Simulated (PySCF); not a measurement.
# C2H3BF4: core binding energies at several levels of theory

Aim: compute the core binding energies of C2H3BF4 (`FBCC(F)(F)F`) at several levels, and see how far they spread and what each costs.

Programs: PySCF 2.14.0, with density-fitted response routines of our own. Each step states its level of theory. These are calculated values for one molecule in the gas phase, unless marked as measured. Atoms are numbered from 0 throughout.

### Step 1. The starting structure

10 atoms, charge 0, multiplicity 1; geometry from: GFN2-xTB. The atoms were then displaced at random by about 0.01 Å, so the start is not that level's minimum.

Bonds of the start (Å): F0–B1 1.34, B1–C2 1.60, C2–C3 1.46, C3–F4 1.37, C3–F5 1.35, C3–F6 1.34, B1–H7 1.18, C2–H8 1.12, C2–H9 1.10.

### Step 2. Optimising the geometry at PBE0-D3(BJ)/def2-SVP

What the job is given:

```
{"job": {"xc": "PBE0", "basis": "def2-SVP", "d3": "d3bj", "grid": 1, "shake": 0.01, "kind": "geom"}, "charge": 0, "multiplicity": 1}
F      2.628400     0.139770     0.188790
B      1.405700     0.354480    -0.306490
C      0.175950    -0.302960     0.471540
C     -1.124310    -0.037340    -0.136920
F     -2.158280    -0.619680     0.550900
F     -1.454650     1.273750    -0.199240
F     -1.245270    -0.514680    -1.385780
H      1.331920     1.004720    -1.284720
H      0.165900     0.067940     1.530490
H      0.325090    -1.386920     0.550370
```

On the command line:

```sh
OMP_NUM_THREADS=1 python probes_run.py task.json out
```

The driver reads the jobs from task.json and runs them one after another.

Log:

```text
step   0  E = -501.42735920  max force = 0.060568
step   1  E = -501.42961132  max force = 0.030981
step   2  E = -501.43088024  max force = 0.008832
step   3  E = -501.43135066  max force = 0.002910
step   4  E = -501.43136981  max force = 0.002426
step   5  E = -501.43148609  max force = 0.000882
step   6  E = -501.43152791  max force = 0.000661
step   7  E = -501.43157990  max force = 0.000706
step   8  E = -501.43159227  max force = 0.000504
step   9  E = -501.43159234  max force = 0.000095
optimisation converged
```

Run time: 41 s. Hardware: 1 thread of Arm Neoverse V1, shared host; peak memory 0.46 GiB.

Relaxation path:

```
step  energy from step 0 (eV)  largest force component (eV/Å)
   0                   0.0000                          3.1145
   1                  -0.0613                          1.5931
   2                  -0.0958                          0.4542
   3                  -0.1086                          0.1496
   4                  -0.1091                          0.1247
   5                  -0.1123                          0.0454
   6                  -0.1134                          0.0340
   7                  -0.1149                          0.0363
   8                  -0.1152                          0.0259
   9                  -0.1152                          0.0049
```

Close pairs (by a distance rule), those that changed most:

```
 bond  before (Å)  after (Å)  change (Å)
C2–C3       1.460      1.499      +0.039
C3–F4       1.372      1.337      -0.035
B1–H7       1.177      1.207      +0.030
B1–C2       1.597      1.570      -0.026
C2–H8       1.122      1.104      -0.019
F0–B1       1.337      1.320      -0.016
C3–F5       1.354      1.338      -0.015
C2–H9       1.097      1.102      +0.005
```

The final coordinates are the input of the step that follows.

```
                         at the end point                value
  point group (found at 0.08 Å tolerance)                   C1
rotational constants (GHz, main isotopes)  5.235, 1.406, 1.387
                        dipole moment (D)                 1.46
```

### Step 3. X-ray photoelectron lines: SCAN, X2C

What the job is given:

```
{"job": {"kind": "xps"}, "charge": 0, "multiplicity": 1}
F      2.480988    -0.762908     0.264045
B      1.425773    -0.185631    -0.280591
C      0.080328    -0.248203     0.527065
C     -1.111320     0.315212    -0.187027
F     -2.228902     0.219646     0.540604
F     -0.937775     1.609568    -0.479664
F     -1.333867    -0.329402    -1.339307
H      1.573893     0.354314    -1.350235
H      0.219315     0.300487     1.474370
H     -0.127854    -1.293021     0.810037
```

Method: delta-SCF UKS SCAN, pcX-2 on the ionised atom, pcseg-1 elsewhere, spin-free X2C.

Log:

```text
ground state, core basis on atom 0 (F), 144 functions
  cycle   1  E = -502.36618188  |g| = 9.54e-01
  cycle   2  E = -502.07481582  |g| = 1.68e+00
  cycle   3  E = -502.50801432  |g| = 1.78e-01
  cycle   4  E = -502.51390710  |g| = 5.63e-02
  cycle   5  E = -502.51433655  |g| = 1.78e-02
  cycle   6  E = -502.51438529  |g| = 7.09e-03
  cycle   7  E = -502.51439333  |g| = 1.41e-03
  cycle   8  E = -502.51439465  |g| = 4.17e-04
  E(ground) = -502.50699645 Eh
hole in F 1s of atom 0
  cycle   1  E = -476.13011468  |g| = 2.58e+00
  cycle   2  E = -476.15043334  |g| = 2.07e+00
  cycle   3  E = -476.98835420  |g| = 2.74e-01
  cycle   4  E = -477.00117284  |g| = 1.26e-01
  cycle   5  E = -477.00801557  |g| = 4.01e-02
  cycle   6  E = -477.00846333  |g| = 1.88e-02
  cycle   7  E = -477.00857909  |g| = 3.00e-03
  cycle   8  E = -477.00858226  |g| = 1.84e-03
  cycle   9  E = -477.00858295  |g| = 5.23e-04
  cycle  10  E = -477.00858409  |g| = 2.33e-04
  E(ion) = -477.00902861 Eh   <S^2> = 0.7565   hole on atom = 1.000   binding energy = 693.835 eV
ground state, core basis on atom 1 (B), 144 functions
  cycle   1  E = -502.46486442  |g| = 1.21e-01
  cycle   2  E = -502.46040251  |g| = 2.02e-01
  cycle   3  E = -502.46678886  |g| = 1.06e-02
  cycle   4  E = -502.46680244  |g| = 5.40e-03
  cycle   5  E = -502.46681037  |g| = 1.12e-03
  cycle   6  E = -502.46680995  |g| = 2.59e-04
  E(ground) = -502.45860461 Eh
hole in B 1s of atom 1
  cycle   1  E = -494.77911637  |g| = 1.15e+00
  cycle   2  E = -492.31213901  |g| = 2.16e+00
  cycle   3  E = -494.93366807  |g| = 7.61e-01
  cycle   4  E = -495.11772588  |g| = 2.82e-01
  cycle   5  E = -495.14248173  |g| = 2.03e-01
  cycle   6  E = -495.15427809  |g| = 7.76e-02
  cycle   7  E = -495.15637144  |g| = 2.31e-02
  cycle   8  E = -495.15658371  |g| = 5.29e-03
  cycle   9  E = -495.15659640  |g| = 2.46e-03
  cycle  10  E = -495.15659960  |g| = 1.50e-03
  cycle  11  E = -495.15660045  |g| = 4.58e-04
  E(ion) = -495.15132179 Eh   <S^2> = 0.7719   hole on atom = 1.000   binding energy = 198.841 eV
ground state, core basis on atom 2 (C), 144 functions
  cycle   1  E = -502.47014861  |g| = 5.81e-02
  cycle   2  E = -502.47010589  |g| = 2.42e-02
  cycle   3  E = -502.47009996  |g| = 2.54e-02
  cycle   4  E = -502.47021104  |g| = 4.48e-03
  cycle   5  E = -502.47021599  |g| = 2.84e-04
  E(ground) = -502.46119606 Eh
hole in C 1s of atom 2
  cycle   1  E = -491.19778132  |g| = 1.51e+00
  cycle   2  E = -490.57985903  |g| = 1.81e+00
  cycle   3  E = -491.68228344  |g| = 4.37e-01
  cycle   4  E = -491.72050080  |g| = 2.97e-01
  cycle   5  E = -491.74762676  |g| = 5.39e-02
  cycle   6  E = -491.74828405  |g| = 3.03e-02
  cycle   7  E = -491.74855969  |g| = 7.35e-03
  cycle   8  E = -491.74858264  |g| = 2.74e-03
  cycle   9  E = -491.74858590  |g| = 8.43e-04
  cycle  10  E = -491.74858817  |g| = 3.50e-04
  E(ion) = -491.74059783 Eh   <S^2> = 0.7664   hole on atom = 1.000   binding energy = 291.722 eV
ground state, core basis on atom 3 (C), 144 functions
  cycle   1  E = -502.48373659  |g| = 6.30e-02
  cycle   2  E = -502.48361175  |g| = 3.91e-02
  cycle   3  E = -502.48373693  |g| = 3.04e-02
  cycle   4  E = -502.48389343  |g| = 4.14e-03
  cycle   5  E = -502.48389637  |g| = 8.39e-04
  cycle   6  E = -502.48389834  |g| = 3.24e-04
  E(ground) = -502.47270668 Eh
hole in C 1s of atom 3
  cycle   1  E = -490.98494109  |g| = 1.50e+00
  cycle   2  E = -485.41642463  |g| = 3.56e+00
  cycle   3  E = -491.24717213  |g| = 8.38e-01
  cycle   4  E = -491.42381582  |g| = 5.28e-01
  cycle   5  E = -491.50534124  |g| = 1.22e-01
  cycle   6  E = -491.51053235  |g| = 4.17e-02
  cycle   7  E = -491.51109520  |g| = 1.81e-02
  cycle   8  E = -491.51119979  |g| = 6.46e-03
  cycle   9  E = -491.51121741  |g| = 3.91e-03
  cycle  10  E = -491.51122225  |g| = 1.35e-03
  cycle  11  E = -491.51122611  |g| = 3.83e-04
  E(ion) = -491.50336476 Eh   <S^2> = 0.7718   hole on atom = 1.000   binding energy = 298.491 eV
ground state, core basis on atom 4 (F), 144 functions
  cycle   1  E = -502.51491868  |g| = 1.19e-01
  cycle   2  E = -502.51445869  |g| = 7.19e-02
  cycle   3  E = -502.51457660  |g| = 6.59e-02
  cycle   4  E = -502.51515724  |g| = 3.23e-03
  cycle   5  E = -502.51516090  |g| = 8.80e-04
  cycle   6  E = -502.51515866  |g| = 2.15e-04
  E(ground) = -502.50723656 Eh
hole in F 1s of atom 4
  cycle   1  E = -476.12401632  |g| = 2.58e+00
  cycle   2  E = -475.55164940  |g| = 2.38e+00
  cycle   3  E = -476.79699277  |g| = 7.20e-01
  cycle   4  E = -476.93831374  |g| = 4.44e-01
  cycle   5  E = -476.99831707  |g| = 1.03e-01
  cycle   6  E = -477.00175201  |g| = 3.67e-02
  cycle   7  E = -477.00227748  |g| = 1.25e-02
  cycle   8  E = -477.00232364  |g| = 4.24e-03
  cycle   9  E = -477.00233050  |g| = 1.27e-03
  cycle  10  E = -477.00233097  |g| = 2.73e-04
  E(ion) = -477.00192213 Eh   <S^2> = 0.7572   hole on atom = 1.000   binding energy = 694.035 eV
```

It took 25 s on 1 thread of Arm Neoverse V1, shared host; peak memory 0.51 GiB.

Binding energies by hole, beside the orbital energy of the ground state; the difference holds orbital relaxation and, for a density functional, its self-interaction error:

```
     hole  stands for              environment  ΔSCF (eV)  −ε (eV)   ⟨S²⟩
F1s on F0          F0     fluorine bonded to B     693.84    667.5  0.757
B1s on B1          B1  boron bonded to C, F, H     198.84    182.3  0.772
C1s on C2          C2      sp3 CH2 bonded to B     291.72    274.4  0.766
C1s on C3          C3               CF3 carbon     298.49    280.5  0.772
F1s on F4  F4, F5, F6  fluorine of a CF3 group     694.03    667.7  0.757
```

Each hole run stands for the others of its class of like atoms.

### Step 4. Core holes by ΔSCF: B3LYP, X2C

Settings changed since step 3:

```diff
@@ -1,2 +1,2 @@
-{"job": {"kind": "xps"}, "charge": 0, "multiplicity": 1}
+{"job": {"kind": "xps", "xc": "B3LYP"}, "charge": 0, "multiplicity": 1}
 F      2.480988    -0.762908     0.264045
```

With the program's defaults for keys left out, this is: delta-SCF UKS B3LYP, pcX-2 on the ionised atom, pcseg-1 elsewhere, spin-free X2C.

Log:

```text
ground state, core basis on atom 0 (F), 144 functions
  cycle   1  E = -502.49843947  |g| = 9.62e-01
  cycle   2  E = -502.28242900  |g| = 1.55e+00
  cycle   3  E = -502.65321043  |g| = 1.18e-01
  cycle   4  E = -502.65554092  |g| = 4.74e-02
  cycle   5  E = -502.65588675  |g| = 1.17e-02
  cycle   6  E = -502.65590839  |g| = 2.95e-03
  cycle   7  E = -502.65590923  |g| = 2.21e-04
  E(ground) = -502.65625584 Eh
hole in F 1s of atom 0
  cycle   1  E = -476.28221876  |g| = 2.60e+00
  cycle   2  E = -476.38400068  |g| = 2.04e+00
  cycle   3  E = -477.15655583  |g| = 2.32e-01
  cycle   4  E = -477.16602095  |g| = 7.74e-02
  cycle   5  E = -477.16864145  |g| = 1.81e-02
  cycle   6  E = -477.16873588  |g| = 7.47e-03
  cycle   7  E = -477.16875318  |g| = 1.08e-03
  cycle   8  E = -477.16875411  |g| = 4.66e-04
  E(ion) = -477.16911679 Eh   <S^2> = 0.7543   hole on atom = 1.000   binding energy = 693.540 eV
ground state, core basis on atom 1 (B), 144 functions
  cycle   1  E = -502.60364621  |g| = 7.56e-02
  cycle   2  E = -502.60252198  |g| = 1.09e-01
  cycle   3  E = -502.60437744  |g| = 7.14e-03
  cycle   4  E = -502.60438401  |g| = 2.53e-03
  cycle   5  E = -502.60438594  |g| = 4.73e-04
  E(ground) = -502.60489459 Eh
hole in B 1s of atom 1
  cycle   1  E = -494.90427519  |g| = 1.16e+00
  cycle   2  E = -492.58214519  |g| = 2.07e+00
  cycle   3  E = -495.07549568  |g| = 7.38e-01
  cycle   4  E = -495.25128749  |g| = 2.50e-01
  cycle   5  E = -495.27658413  |g| = 1.54e-01
  cycle   6  E = -495.28398813  |g| = 5.39e-02
  cycle   7  E = -495.28483828  |g| = 1.84e-02
  cycle   8  E = -495.28496684  |g| = 3.28e-03
  cycle   9  E = -495.28497321  |g| = 7.13e-04
  cycle  10  E = -495.28497282  |g| = 3.57e-04
  E(ion) = -495.28555301 Eh   <S^2> = 0.7595   hole on atom = 1.000   binding energy = 199.169 eV
ground state, core basis on atom 2 (C), 144 functions
  cycle   1  E = -502.60563459  |g| = 4.39e-02
  cycle   2  E = -502.60556880  |g| = 2.76e-02
  cycle   3  E = -502.60563638  |g| = 2.03e-02
  cycle   4  E = -502.60570295  |g| = 2.03e-03
  cycle   5  E = -502.60570306  |g| = 2.29e-04
  E(ground) = -502.60640231 Eh
hole in C 1s of atom 2
  cycle   1  E = -491.33899598  |g| = 1.52e+00
  cycle   2  E = -490.88570808  |g| = 1.70e+00
  cycle   3  E = -491.84262099  |g| = 3.35e-01
  cycle   4  E = -491.86869957  |g| = 2.08e-01
  cycle   5  E = -491.88200272  |g| = 2.84e-02
  cycle   6  E = -491.88225721  |g| = 1.20e-02
  cycle   7  E = -491.88230206  |g| = 3.03e-03
  cycle   8  E = -491.88230619  |g| = 1.06e-03
  cycle   9  E = -491.88230717  |g| = 3.02e-04
  E(ion) = -491.88303170 Eh   <S^2> = 0.7588   hole on atom = 1.000   binding energy = 291.798 eV
ground state, core basis on atom 3 (C), 144 functions
  cycle   1  E = -502.61739188  |g| = 5.41e-02
  cycle   2  E = -502.61724475  |g| = 4.79e-02
  cycle   3  E = -502.61760265  |g| = 1.51e-02
  cycle   4  E = -502.61763710  |g| = 3.91e-03
  cycle   5  E = -502.61763849  |g| = 3.84e-04
  E(ground) = -502.61786216 Eh
hole in C 1s of atom 3
  cycle   1  E = -491.12172525  |g| = 1.51e+00
  cycle   2  E = -488.68391878  |g| = 2.79e+00
  cycle   3  E = -491.54165934  |g| = 5.10e-01
  cycle   4  E = -491.59989515  |g| = 3.75e-01
  cycle   5  E = -491.64184926  |g| = 8.01e-02
  cycle   6  E = -491.64412258  |g| = 1.56e-02
  cycle   7  E = -491.64422618  |g| = 5.57e-03
  cycle   8  E = -491.64423913  |g| = 2.46e-03
  cycle   9  E = -491.64424183  |g| = 1.06e-03
  cycle  10  E = -491.64424221  |g| = 6.30e-04
  cycle  11  E = -491.64424271  |g| = 1.93e-04
  E(ion) = -491.64445364 Eh   <S^2> = 0.7613   hole on atom = 1.000   binding energy = 298.602 eV
ground state, core basis on atom 4 (F), 144 functions
  cycle   1  E = -502.65541223  |g| = 8.46e-02
  cycle   2  E = -502.65518450  |g| = 5.49e-02
  cycle   3  E = -502.65540665  |g| = 3.74e-02
  cycle   4  E = -502.65559523  |g| = 1.67e-03
  cycle   5  E = -502.65559639  |g| = 7.56e-04
  cycle   6  E = -502.65559679  |g| = 6.27e-05
  E(ground) = -502.65632723 Eh
hole in F 1s of atom 4
  cycle   1  E = -476.27528818  |g| = 2.60e+00
  cycle   2  E = -476.14111400  |g| = 2.20e+00
  cycle   3  E = -477.08990967  |g| = 4.69e-01
  cycle   4  E = -477.12342726  |g| = 3.40e-01
  cycle   5  E = -477.16088045  |g| = 3.49e-02
  cycle   6  E = -477.16124140  |g| = 1.52e-02
  cycle   7  E = -477.16134816  |g| = 2.76e-03
  cycle   8  E = -477.16135003  |g| = 1.24e-03
  cycle   9  E = -477.16135035  |g| = 3.79e-04
  E(ion) = -477.16182087 Eh   <S^2> = 0.7548   hole on atom = 1.000   binding energy = 693.741 eV
```

Wall time 30 s (1 thread of Arm Neoverse V1, shared host); peak memory 0.54 GiB.

The holes in one table. −ε is the ground-state orbital energy:

```
     hole  stands for              environment  ΔSCF (eV)  −ε (eV)   ⟨S²⟩
F1s on F0          F0     fluorine bonded to B     693.54    673.0  0.754
B1s on B1          B1  boron bonded to C, F, H     199.17    185.8  0.759
C1s on C2          C2      sp3 CH2 bonded to B     291.80    277.7  0.759
C1s on C3          C3               CF3 carbon     298.60    283.9  0.761
F1s on F4  F4, F5, F6  fluorine of a CF3 group     693.74    673.1  0.755
```

Each hole run stands for the others of its class of like atoms.

### Step 5. Core-electron binding energies: PBE0, X2C

Settings changed since step 4:

```diff
@@ -1,2 +1,2 @@
-{"job": {"kind": "xps", "xc": "B3LYP"}, "charge": 0, "multiplicity": 1}
+{"job": {"kind": "xps", "xc": "PBE0"}, "charge": 0, "multiplicity": 1}
 F      2.480988    -0.762908     0.264045
```

Level: delta-SCF UKS PBE0, pcX-2 on the ionised atom, pcseg-1 elsewhere, spin-free X2C.

Log:

```text
ground state, core basis on atom 0 (F), 144 functions
  cycle   1  E = -501.99791052  |g| = 9.07e-01
  cycle   2  E = -501.85114887  |g| = 1.36e+00
  cycle   3  E = -502.13930872  |g| = 9.35e-02
  cycle   4  E = -502.14071724  |g| = 4.00e-02
  cycle   5  E = -502.14097965  |g| = 9.37e-03
  cycle   6  E = -502.14099413  |g| = 2.44e-03
  cycle   7  E = -502.14099468  |g| = 1.99e-04
  E(ground) = -502.14120921 Eh
hole in F 1s of atom 0
  cycle   1  E = -475.78675873  |g| = 2.59e+00
  cycle   2  E = -475.97471658  |g| = 1.94e+00
  cycle   3  E = -476.66675954  |g| = 2.10e-01
  cycle   4  E = -476.67477210  |g| = 6.40e-02
  cycle   5  E = -476.67653017  |g| = 1.53e-02
  cycle   6  E = -476.67659872  |g| = 6.00e-03
  cycle   7  E = -476.67661121  |g| = 9.33e-04
  cycle   8  E = -476.67661150  |g| = 4.33e-04
  E(ion) = -476.67683658 Eh   <S^2> = 0.7549   hole on atom = 1.000   binding energy = 692.921 eV
ground state, core basis on atom 1 (B), 144 functions
  cycle   1  E = -502.08755783  |g| = 9.10e-02
  cycle   2  E = -502.08637268  |g| = 1.18e-01
  cycle   3  E = -502.08852836  |g| = 9.64e-03
  cycle   4  E = -502.08854297  |g| = 2.38e-03
  cycle   5  E = -502.08854373  |g| = 3.70e-04
  E(ground) = -502.08886469 Eh
hole in B 1s of atom 1
  cycle   1  E = -494.41400128  |g| = 1.16e+00
  cycle   2  E = -492.20841464  |g| = 1.98e+00
  cycle   3  E = -494.58466965  |g| = 7.31e-01
  cycle   4  E = -494.75962489  |g| = 2.46e-01
  cycle   5  E = -494.78551217  |g| = 1.49e-01
  cycle   6  E = -494.79269626  |g| = 4.86e-02
  cycle   7  E = -494.79339573  |g| = 1.67e-02
  cycle   8  E = -494.79350254  |g| = 3.28e-03
  cycle   9  E = -494.79350942  |g| = 9.16e-04
  cycle  10  E = -494.79351040  |g| = 4.17e-04
  E(ion) = -494.79391457 Eh   <S^2> = 0.7649   hole on atom = 1.000   binding energy = 198.506 eV
ground state, core basis on atom 2 (C), 144 functions
  cycle   1  E = -502.09060077  |g| = 5.92e-02
  cycle   2  E = -502.09056101  |g| = 2.40e-02
  cycle   3  E = -502.09056051  |g| = 2.46e-02
  cycle   4  E = -502.09066200  |g| = 1.34e-03
  cycle   5  E = -502.09066297  |g| = 1.63e-04
  E(ground) = -502.09118315 Eh
hole in C 1s of atom 2
  cycle   1  E = -490.84411448  |g| = 1.52e+00
  cycle   2  E = -490.52352328  |g| = 1.58e+00
  cycle   3  E = -491.35127131  |g| = 3.13e-01
  cycle   4  E = -491.37650580  |g| = 1.78e-01
  cycle   5  E = -491.38627760  |g| = 2.38e-02
  cycle   6  E = -491.38646807  |g| = 9.19e-03
  cycle   7  E = -491.38649537  |g| = 2.75e-03
  cycle   8  E = -491.38649980  |g| = 1.12e-03
  cycle   9  E = -491.38650113  |g| = 3.05e-04
  E(ion) = -491.38706746 Eh   <S^2> = 0.7614   hole on atom = 1.000   binding energy = 291.274 eV
ground state, core basis on atom 3 (C), 144 functions
  cycle   1  E = -502.10346753  |g| = 6.76e-02
  cycle   2  E = -502.10339278  |g| = 4.28e-02
  cycle   3  E = -502.10363798  |g| = 2.15e-02
  cycle   4  E = -502.10371289  |g| = 3.73e-03
  cycle   5  E = -502.10371571  |g| = 3.15e-04
  E(ground) = -502.10378300 Eh
hole in C 1s of atom 3
  cycle   1  E = -490.63045457  |g| = 1.51e+00
  cycle   2  E = -489.07350531  |g| = 2.42e+00
  cycle   3  E = -491.07889405  |g| = 4.31e-01
  cycle   4  E = -491.12952871  |g| = 2.56e-01
  cycle   5  E = -491.14885494  |g| = 6.87e-02
  cycle   6  E = -491.15049731  |g| = 1.34e-02
  cycle   7  E = -491.15057345  |g| = 4.40e-03
  cycle   8  E = -491.15058343  |g| = 2.43e-03
  cycle   9  E = -491.15058844  |g| = 1.35e-03
  cycle  10  E = -491.15058902  |g| = 4.32e-04
  E(ion) = -491.15064541 Eh   <S^2> = 0.7654   hole on atom = 1.000   binding energy = 298.050 eV
ground state, core basis on atom 4 (F), 144 functions
  cycle   1  E = -502.14060395  |g| = 1.11e-01
  cycle   2  E = -502.14043854  |g| = 5.07e-02
  cycle   3  E = -502.14050934  |g| = 4.61e-02
  cycle   4  E = -502.14080013  |g| = 1.70e-03
  cycle   5  E = -502.14080146  |g| = 6.25e-04
  cycle   6  E = -502.14080242  |g| = 1.04e-04
  E(ground) = -502.14133407 Eh
hole in F 1s of atom 4
  cycle   1  E = -475.77843051  |g| = 2.59e+00
  cycle   2  E = -475.78250634  |g| = 2.07e+00
  cycle   3  E = -476.61506152  |g| = 4.10e-01
  cycle   4  E = -476.64047590  |g| = 2.88e-01
  cycle   5  E = -476.66731952  |g| = 2.61e-02
  cycle   6  E = -476.66752584  |g| = 1.10e-02
  cycle   7  E = -476.66758266  |g| = 1.96e-03
  cycle   8  E = -476.66758373  |g| = 9.87e-04
  cycle   9  E = -476.66758427  |g| = 3.45e-04
  E(ion) = -476.66789968 Eh   <S^2> = 0.7555   hole on atom = 1.000   binding energy = 693.167 eV
```

Wall time 29 s (1 thread of Arm Neoverse V1, shared host); peak memory 0.54 GiB.

The holes in one table. −ε is the ground-state orbital energy:

```
     hole  stands for              environment  ΔSCF (eV)  −ε (eV)   ⟨S²⟩
F1s on F0          F0     fluorine bonded to B     692.92    675.3  0.755
B1s on B1          B1  boron bonded to C, F, H     198.51    186.7  0.765
C1s on C2          C2      sp3 CH2 bonded to B     291.27    279.0  0.761
C1s on C3          C3               CF3 carbon     298.05    285.3  0.765
F1s on F4  F4, F5, F6  fluorine of a CF3 group     693.17    675.6  0.755
```

Each hole run stands for the others of its class of like atoms.

(Part 1 of 3 ends here.)
